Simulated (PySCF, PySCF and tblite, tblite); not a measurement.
# C₃H₉BClN: a path driven as rotation about a bond, and NMR exchange, part 2 of 2

PySCF and tblite. Atoms count from 0. The steps go on from the part before.

### 9 Single-point energy: B3LYP/pcSseg-1 in chloroform

The job: settings as JSON, then the geometry in Å.

```
{"job": {"kind": "sp", "xc": "B3LYP", "basis": "pcSseg-1", "solvent": "chloroform", "pop": false}, "charge": 0, "multiplicity": 1}
C      2.278594     0.113596    -0.270539
B      0.813564    -0.492378    -0.214898
Cl     0.589201    -2.163789    -0.511763
N     -0.385623     0.283701     0.108111
C     -0.824816     1.256319    -0.873565
C     -0.499700     0.781720     1.465380
H      2.284997     1.146630    -0.611446
H      2.705741     0.116902     0.733013
H      2.955319    -0.460814    -0.897513
H     -1.864912     1.519177    -0.670606
H     -0.223879     2.178645    -0.857169
H     -0.762676     0.818144    -1.867674
H     -0.221133    -0.006093     2.162553
H      0.138621     1.659079     1.651192
H     -1.537679     1.063698     1.652537
```

The program printed:

```text
coarse grid: 12616 points
cycle   1  E = -659.4787595008  dE =  4.861e-01  |g| = 4.873e-01  |ddm| = 3.261e+00
cycle   2  E = -659.4589563201  dE =  1.980e-02  |g| = 5.765e-01  |ddm| = 1.092e+00
cycle   3  E = -659.5376504586  dE = -7.869e-02  |g| = 7.416e-02  |ddm| = 6.478e-01
cycle   4  E = -659.5386545383  dE = -1.004e-03  |g| = 2.806e-02  |ddm| = 9.225e-02
cycle   5  E = -659.5388080915  dE = -1.536e-04  |g| = 5.393e-03  |ddm| = 2.783e-02
cycle   6  E = -659.5388140728  dE = -5.981e-06  |g| = 1.645e-03  |ddm| = 6.039e-03
final grid: 115920 points
cycle   7  E = -659.5748520429  dE = -3.073e-05  |g| = 8.197e-03  |ddm| = 2.159e-02
cycle   8  E = -659.5748437181  dE =  8.325e-06  |g| = 1.001e-02  |ddm| = 1.487e-02
cycle   9  E = -659.5748685099  dE = -2.479e-05  |g| = 6.206e-04  |ddm| = 8.837e-03
cycle  10  E = -659.5748685846  dE = -7.465e-08  |g| = 2.279e-04  |ddm| = 8.168e-04
cycle  11  E = -659.5748685949  dE = -1.027e-08  |g| = 2.936e-05  |ddm| = 1.974e-04
cycle  12  E = -659.5748685950  dE = -1.564e-10  |g| = 1.243e-05  |ddm| = 3.284e-05
converged SCF energy = -659.5748685950
```

Wall time 6.5 s (1 thread of Arm Neoverse V2, shared host); peak memory 0.62 GiB.

In short: HOMO -5.77 eV, LUMO -0.91 eV; dipole 2.27 D.

### 10 Kinetics and line shapes

The job: settings as JSON, then the geometry in Å.

```
{"job": {"smiles": "CB(Cl)N(C)C", "charge": 0, "mult": 1, "motion": "rotation", "what": "aminoborane", "atoms": [1, 3], "drives": [{"terms": [["t", [0, 1, 3, 4], 0.25], ["t", [0, 1, 3, 5], 0.25], ["t", [2, 1, 3, 4], 0.25], ["t", [2, 1, 3, 5], 0.25]], "by": 180, "n": 12}], "flip": [1, 3], "study": "path", "level": {"kind": "nmr", "xc": "B3LYP", "basis": "pcSseg-1", "solvent": "chloroform"}, "fields": [270, 300, 400], "first": 2, "seed": 65, "kind": "path"}, "charge": 0, "multiplicity": 1}
C      2.029048     0.090205    -0.788234
B      0.941205    -0.345642     0.287857
Cl     1.489013    -1.209275     1.709364
N     -0.413497    -0.077196     0.158442
C     -1.432625    -0.456544     1.115867
C     -0.989267     0.627848    -0.967374
H      2.048916     1.170162    -0.926026
H      3.030654    -0.214242    -0.495734
H      1.830946    -0.352330    -1.763238
H     -1.946296     0.433219     1.490555
H     -2.171122    -1.108119     0.640516
H     -0.981678    -0.983437     1.951827
H     -0.217971     0.906391    -1.677311
H     -1.723625    -0.006101    -1.472447
H     -1.498117     1.533052    -0.623940
```

The program printed:

```text
stationary points (kcal/mol above the start)
  n  kind          group   xTB      DFT    lowest mode
  0  minimum      Cs       0.00     0.00      93.4
  1  saddle       Cs      22.70    24.13    -128.4
  2  saddle       C1      23.66    26.34    -138.9
  3  minimum      Cs       0.00     0.00      92.3

GFN2-xTB energies: T/K, barrier G, reaction G (kcal/mol), k forward, k back (1/s)
 150.00    21.21    -0.00   8.48e-19   8.34e-19
 200.00    21.24    -0.01   5.91e-11   5.82e-11
 250.00    21.29    -0.01   3.14e-06    3.1e-06
 298.15    21.36    -0.01    0.00363    0.00359
 350.00    21.44    -0.01      0.839      0.831
 400.00    21.53    -0.01       42.4         42
 500.00    21.74    -0.01   1.05e+04   1.04e+04

B3LYP/pcSseg-1 + D3(BJ), IEF-PCM chloroform energies: T/K, barrier G, reaction G (kcal/mol), k forward, k back (1/s)
 150.00    22.64    -0.01   6.48e-21   6.36e-21
 200.00    22.67    -0.01    1.4e-12   1.38e-12
 250.00    22.73    -0.01   1.45e-07   1.43e-07
 298.15    22.79    -0.01   0.000255   0.000252
 350.00    22.87    -0.01     0.0814     0.0805
 400.00    22.96    -0.01       5.21       5.16
 500.00    23.17    -0.01   1.82e+03    1.8e+03
```

Barriers by level (kcal/mol; entropies in cal/(mol K)). Zero-point and thermal terms come from xTB in every row. ΔG‡ leaves symmetry out; the rate counts equivalent paths (a factor of 2) and all 2 saddles; effective ΔG‡, where given, is the barrier that would give that rate by Eyring's equation alone:

```tsv
level	ΔE‡	with zero-point	ΔH‡	ΔS‡	ΔG‡ (298 K)	ΔE of reaction	k at 298 K (1/s)	effective ΔG‡
GFN2-xTB	22.70	21.20	21.00	-1.2	21.36	0.00	0.0036	20.78
B3LYP/pcSseg-1 + D3(BJ), IEF-PCM chloroform	24.13	22.64	22.43	-1.2	22.79	0.00	0.00026	22.36
```

Sites that the driver pairs across this motion, and where their lines would merge (no couplings; faster rotations or exchange between molecules can average them sooner):

```tsv
nucleus	sites: shielding (ppm)	proton frequency (MHz)	spread (Hz)	coalescence (K)	lines at 298 K
¹H	H9, H10, H11: 28.67; H12, H13, H14: 28.84	270	45	445	2
¹H	H9, H10, H11: 28.67; H12, H13, H14: 28.84	300	50	447	2
¹H	H9, H10, H11: 28.67; H12, H13, H14: 28.84	400	67	452	2
¹³C	C4: 140.2; C5: 139.8	270	23	434	2
¹³C	C4: 140.2; C5: 139.8	300	26	436	2
¹³C	C4: 140.2; C5: 139.8	400	35	440	2
```

### 11 Shieldings, start: PBE0/6-31++G**

The job: settings as JSON, then the geometry in Å.

```
{"job": {"kind": "nmr", "xc": "PBE0", "basis": "6-31++G**", "pop": false}, "charge": 0, "multiplicity": 1}
C      2.029048     0.090205    -0.788234
B      0.941205    -0.345642     0.287857
Cl     1.489013    -1.209275     1.709364
N     -0.413497    -0.077196     0.158442
C     -1.432625    -0.456544     1.115867
C     -0.989267     0.627848    -0.967374
H      2.048916     1.170162    -0.926026
H      3.030654    -0.214242    -0.495734
H      1.830946    -0.352330    -1.763238
H     -1.946296     0.433219     1.490555
H     -2.171122    -1.108119     0.640516
H     -0.981678    -0.983437     1.951827
H     -0.217971     0.906391    -1.677311
H     -1.723625    -0.006101    -1.472447
H     -1.498117     1.533052    -0.623940
```

The program printed:

```text
coarse grid: 12616 points
cycle   1  E = -659.2375733183  dE =  5.382e-01  |g| = 3.799e-01  |ddm| = 3.469e+00
cycle   2  E = -659.2418945307  dE = -4.321e-03  |g| = 3.693e-01  |ddm| = 9.337e-01
cycle   3  E = -659.2775765605  dE = -3.568e-02  |g| = 5.124e-02  |ddm| = 4.728e-01
cycle   4  E = -659.2780795033  dE = -5.029e-04  |g| = 2.466e-02  |ddm| = 9.630e-02
cycle   5  E = -659.2782125502  dE = -1.330e-04  |g| = 5.977e-03  |ddm| = 2.694e-02
cycle   6  E = -659.2782206962  dE = -8.146e-06  |g| = 1.310e-03  |ddm| = 8.471e-03
final grid: 115920 points
cycle   7  E = -659.2259118262  dE = -3.820e-05  |g| = 8.639e-03  |ddm| = 5.664e-02
cycle   8  E = -659.2259062755  dE =  5.551e-06  |g| = 9.849e-03  |ddm| = 2.164e-02
cycle   9  E = -659.2259318933  dE = -2.562e-05  |g| = 1.076e-03  |ddm| = 1.319e-02
cycle  10  E = -659.2259321535  dE = -2.602e-07  |g| = 2.398e-04  |ddm| = 1.411e-03
cycle  11  E = -659.2259321647  dE = -1.119e-08  |g| = 6.719e-05  |ddm| = 3.110e-04
cycle  12  E = -659.2259321658  dE = -1.164e-09  |g| = 1.943e-05  |ddm| = 1.368e-04
cycle  13  E = -659.2259321659  dE = -9.231e-11  |g| = 4.127e-06  |ddm| = 2.710e-05
converged SCF energy = -659.2259321659

GIAO shielding tensors (ppm)
atom      isotropic    diamagn.    paramagn.     s11        s22        s33       span
  0 C      193.154     255.726     -62.572    186.717    190.898    201.848     15.131
  1 B       77.556     190.576    -113.019     53.202     78.102    101.365     48.163
  2 Cl     853.248    1144.549    -291.301    680.397    923.145    956.202    275.805
  3 N      167.979     321.579    -153.600     69.692    207.865    226.380    156.689
  4 C      158.737     243.036     -84.299    139.005    142.389    194.816     55.810
  5 C      158.588     244.776     -86.187    138.920    141.696    195.149     56.229
  6 H       31.289      31.852      -0.563     26.931     29.834     37.102     10.172
  7 H       31.205      30.501       0.705     25.922     30.662     37.032     11.110
  8 H       31.289      31.790      -0.501     26.940     29.820     37.107     10.168
  9 H       29.403      29.512      -0.109     25.592     26.843     35.775     10.183
 10 H       29.404      29.507      -0.104     25.592     26.844     35.776     10.184
 11 H       27.433      29.619      -2.186     21.056     30.401     30.841      9.785
 12 H       28.509      30.917      -2.408     23.077     30.054     32.397      9.321
 13 H       29.223      30.050      -0.827     25.560     26.682     35.428      9.868
 14 H       29.223      30.063      -0.841     25.560     26.680     35.428      9.868
```

Wall time 14 s (1 thread of Arm Neoverse V2, shared host); peak memory 0.78 GiB.

This run: HOMO -7.22 eV, LUMO -0.14 eV; dipole 2.75 D.

### 12 Single-point energy, saddle of leg 1: PBE0/6-31++G**

The job: settings as JSON, then the geometry in Å.

```
{"job": {"kind": "sp", "xc": "PBE0", "basis": "6-31++G**", "pop": false}, "charge": 0, "multiplicity": 1}
C      2.211533     0.138705    -0.266320
B      0.787018    -0.535841    -0.222225
Cl     0.627222    -2.225005    -0.567111
N     -0.400719     0.248932     0.107297
C     -1.050732    -0.076447     1.365522
C     -1.363665     0.428258    -0.966080
H      2.215774     0.964052    -0.976424
H      2.446599     0.583235     0.699499
H      3.016125    -0.541651    -0.531119
H     -1.752427     0.721383     1.615562
H     -1.600892    -1.028244     1.327567
H     -0.298785    -0.140846     2.149920
H     -0.838357     0.729303    -1.870669
H     -1.937671    -0.485187    -1.180931
H     -2.061023     1.219350    -0.684487
```

The program printed:

```text
coarse grid: 12616 points
cycle   1  E = -659.1936356270  dE =  5.097e-01  |g| = 4.210e-01  |ddm| = 3.554e+00
cycle   2  E = -659.1890661160  dE =  4.570e-03  |g| = 4.558e-01  |ddm| = 1.230e+00
cycle   3  E = -659.2403172110  dE = -5.125e-02  |g| = 6.848e-02  |ddm| = 7.566e-01
cycle   4  E = -659.2412818366  dE = -9.646e-04  |g| = 2.242e-02  |ddm| = 1.330e-01
cycle   5  E = -659.2413976998  dE = -1.159e-04  |g| = 4.600e-03  |ddm| = 4.315e-02
cycle   6  E = -659.2414028071  dE = -5.107e-06  |g| = 9.815e-04  |ddm| = 8.594e-03
final grid: 115920 points
cycle   7  E = -659.1881152079  dE = -2.891e-05  |g| = 8.674e-03  |ddm| = 6.574e-02
cycle   8  E = -659.1881082201  dE =  6.988e-06  |g| = 1.018e-02  |ddm| = 2.295e-02
cycle   9  E = -659.1881349450  dE = -2.672e-05  |g| = 1.110e-03  |ddm| = 1.495e-02
cycle  10  E = -659.1881352281  dE = -2.831e-07  |g| = 1.764e-04  |ddm| = 1.984e-03
cycle  11  E = -659.1881352345  dE = -6.384e-09  |g| = 4.266e-05  |ddm| = 3.509e-04
cycle  12  E = -659.1881352350  dE = -5.151e-10  |g| = 1.145e-05  |ddm| = 1.049e-04
converged SCF energy = -659.1881352350
```

Wall time 7.4 s (1 thread of Arm Neoverse V2, shared host); peak memory 0.62 GiB.

In short: HOMO -6.20 eV, LUMO -0.80 eV; dipole 1.11 D.

Single-point energy: PBE0/6-31++G**:

The job: settings as JSON, then the geometry in Å.

```
{"job": {"kind": "sp", "xc": "PBE0", "basis": "6-31++G**", "pop": false}, "charge": 0, "multiplicity": 1}
C      2.278594     0.113596    -0.270539
B      0.813564    -0.492378    -0.214898
Cl     0.589201    -2.163789    -0.511763
N     -0.385623     0.283701     0.108111
C     -0.824816     1.256319    -0.873565
C     -0.499700     0.781720     1.465380
H      2.284997     1.146630    -0.611446
H      2.705741     0.116902     0.733013
H      2.955319    -0.460814    -0.897513
H     -1.864912     1.519177    -0.670606
H     -0.223879     2.178645    -0.857169
H     -0.762676     0.818144    -1.867674
H     -0.221133    -0.006093     2.162553
H      0.138621     1.659079     1.651192
H     -1.537679     1.063698     1.652537
```

The program printed:

```text
coarse grid: 12616 points
cycle   1  E = -659.1882744466  dE =  5.243e-01  |g| = 4.243e-01  |ddm| = 3.684e+00
cycle   2  E = -659.1827604796  dE =  5.514e-03  |g| = 4.637e-01  |ddm| = 2.256e+00
cycle   3  E = -659.2358626294  dE = -5.310e-02  |g| = 6.801e-02  |ddm| = 1.483e+00
cycle   4  E = -659.2368023575  dE = -9.397e-04  |g| = 2.204e-02  |ddm| = 1.502e-01
cycle   5  E = -659.2369139293  dE = -1.116e-04  |g| = 4.766e-03  |ddm| = 6.136e-02
cycle   6  E = -659.2369193564  dE = -5.427e-06  |g| = 9.794e-04  |ddm| = 1.415e-02
final grid: 115920 points
cycle   7  E = -659.1838026534  dE = -2.882e-05  |g| = 8.794e-03  |ddm| = 5.079e-02
cycle   8  E = -659.1837948454  dE =  7.808e-06  |g| = 1.045e-02  |ddm| = 3.319e-02
cycle   9  E = -659.1838229308  dE = -2.809e-05  |g| = 1.058e-03  |ddm| = 2.138e-02
cycle  10  E = -659.1838231863  dE = -2.555e-07  |g| = 1.758e-04  |ddm| = 2.349e-03
cycle  11  E = -659.1838231926  dE = -6.316e-09  |g| = 4.377e-05  |ddm| = 4.726e-04
cycle  12  E = -659.1838231931  dE = -5.136e-10  |g| = 1.182e-05  |ddm| = 1.348e-04
converged SCF energy = -659.1838231931
```

Run time: 6.6 s. Hardware: 1 thread of Arm Neoverse V2, shared host; peak memory 0.6 GiB.

Key values: HOMO -6.04 eV, LUMO -0.81 eV; dipole 1.88 D.

### 13 Second level: PBE0/6-31++G** + D3(BJ)

The job: settings as JSON, then the geometry in Å.

```
{"job": {"smiles": "CB(Cl)N(C)C", "charge": 0, "mult": 1, "motion": "rotation", "what": "aminoborane", "atoms": [1, 3], "drives": [{"terms": [["t", [0, 1, 3, 4], 0.25], ["t", [0, 1, 3, 5], 0.25], ["t", [2, 1, 3, 4], 0.25], ["t", [2, 1, 3, 5], 0.25]], "by": 180, "n": 12}], "flip": [1, 3], "study": "path", "level": {"kind": "nmr", "xc": "PBE0", "basis": "6-31++G**", "wide": true}, "fields": [270, 300, 400], "first": 2, "seed": 65, "kind": "pathvar"}, "charge": 0, "multiplicity": 1}
C      2.029048     0.090205    -0.788234
B      0.941205    -0.345642     0.287857
Cl     1.489013    -1.209275     1.709364
N     -0.413497    -0.077196     0.158442
C     -1.432625    -0.456544     1.115867
C     -0.989267     0.627848    -0.967374
H      2.048916     1.170162    -0.926026
H      3.030654    -0.214242    -0.495734
H      1.830946    -0.352330    -1.763238
H     -1.946296     0.433219     1.490555
H     -2.171122    -1.108119     0.640516
H     -0.981678    -0.983437     1.951827
H     -0.217971     0.906391    -1.677311
H     -1.723625    -0.006101    -1.472447
H     -1.498117     1.533052    -0.623940
```

The program printed:

```text
stationary points (kcal/mol above the start)
  n  kind          group   xTB      DFT    lowest mode
  0  minimum      Cs       0.00     0.00      93.4
  1  saddle       Cs      22.70    23.68    -128.4
  2  saddle       C1      23.66    26.39    -138.9
  3  minimum      Cs       0.00     0.00      92.3

GFN2-xTB energies: T/K, barrier G, reaction G (kcal/mol), k forward, k back (1/s)
 150.00    21.21    -0.00   8.48e-19   8.34e-19
 200.00    21.24    -0.01   5.91e-11   5.82e-11
 250.00    21.29    -0.01   3.14e-06    3.1e-06
 298.15    21.36    -0.01    0.00363    0.00359
 350.00    21.44    -0.01      0.839      0.831
 400.00    21.53    -0.01       42.4         42
 500.00    21.74    -0.01   1.05e+04   1.04e+04

B3LYP/pcSseg-1 + D3(BJ), IEF-PCM chloroform energies: T/K, barrier G, reaction G (kcal/mol), k forward, k back (1/s)
 150.00    22.64    -0.01   6.48e-21   6.36e-21
 200.00    22.67    -0.01    1.4e-12   1.38e-12
 250.00    22.73    -0.01   1.45e-07   1.43e-07
 298.15    22.79    -0.01   0.000255   0.000252
 350.00    22.87    -0.01     0.0814     0.0805
 400.00    22.96    -0.01       5.21       5.16
 500.00    23.17    -0.01   1.82e+03    1.8e+03

PBE0/6-31++G** + D3(BJ) energies: T/K, barrier G, reaction G (kcal/mol), k forward, k back (1/s)
 150.00    22.19    -0.01   2.96e-20    2.9e-20
 200.00    22.22    -0.01   4.37e-12    4.3e-12
 250.00    22.27    -0.01   3.55e-07    3.5e-07
 298.15    22.34    -0.01   0.000535   0.000529
 350.00    22.42    -0.01      0.151      0.149
 400.00    22.51    -0.01       8.82       8.74
 500.00    22.72    -0.01    2.7e+03   2.68e+03
```

Barriers by level (kcal/mol; entropies in cal/(mol K)). Zero-point and thermal terms come from xTB in every row. ΔG‡ leaves symmetry out; the rate counts equivalent paths (a factor of 2) and all 2 saddles; effective ΔG‡, where given, is the barrier that would give that rate by Eyring's equation alone:

```tsv
level	ΔE‡	with zero-point	ΔH‡	ΔS‡	ΔG‡ (298 K)	ΔE of reaction	k at 298 K (1/s)	effective ΔG‡
GFN2-xTB	22.70	21.20	21.00	-1.2	21.36	0.00	0.0036	20.78
B3LYP/pcSseg-1 + D3(BJ), IEF-PCM chloroform	24.13	22.64	22.43	-1.2	22.79	0.00	0.00026	22.36
PBE0/6-31++G** + D3(BJ)	23.68	22.18	21.98	-1.2	22.34	0.00	0.00053	21.92
```

### 14 What came out

What follows sums up all 2 parts.

| quantity | value |
| --- | --- |
| barrier (B3LYP/pcSseg-1 + D3(BJ), IEF-PCM chloroform) | ΔE‡ 24.1, ΔG‡(298 K) 22.8 kcal/mol |
| barrier (GFN2-xTB) | ΔE‡ 22.7 kcal/mol |
| rate at 298 K | 0.00026 s⁻¹ |
| end of the path | the start, renumbered or mirrored |
| coalescence of ¹H H9 | 452 K at 400 MHz |

DFT puts the top 24.1 kcal/mol above the start (xTB: 22.7); the rate from the DFT barrier is 0.00026 s⁻¹ at 298 K. An error of 1.4 kcal/mol changes that rate tenfold. The ¹H lines of H9 and its partners, 67 Hz apart at 400 MHz, merge at 452 K, so by this path alone the exchange at 298 K is slow for them; other paths were not followed. PBE0/6-31++G** + D3(BJ) moves the barrier from 24.1 to 23.7 kcal/mol.
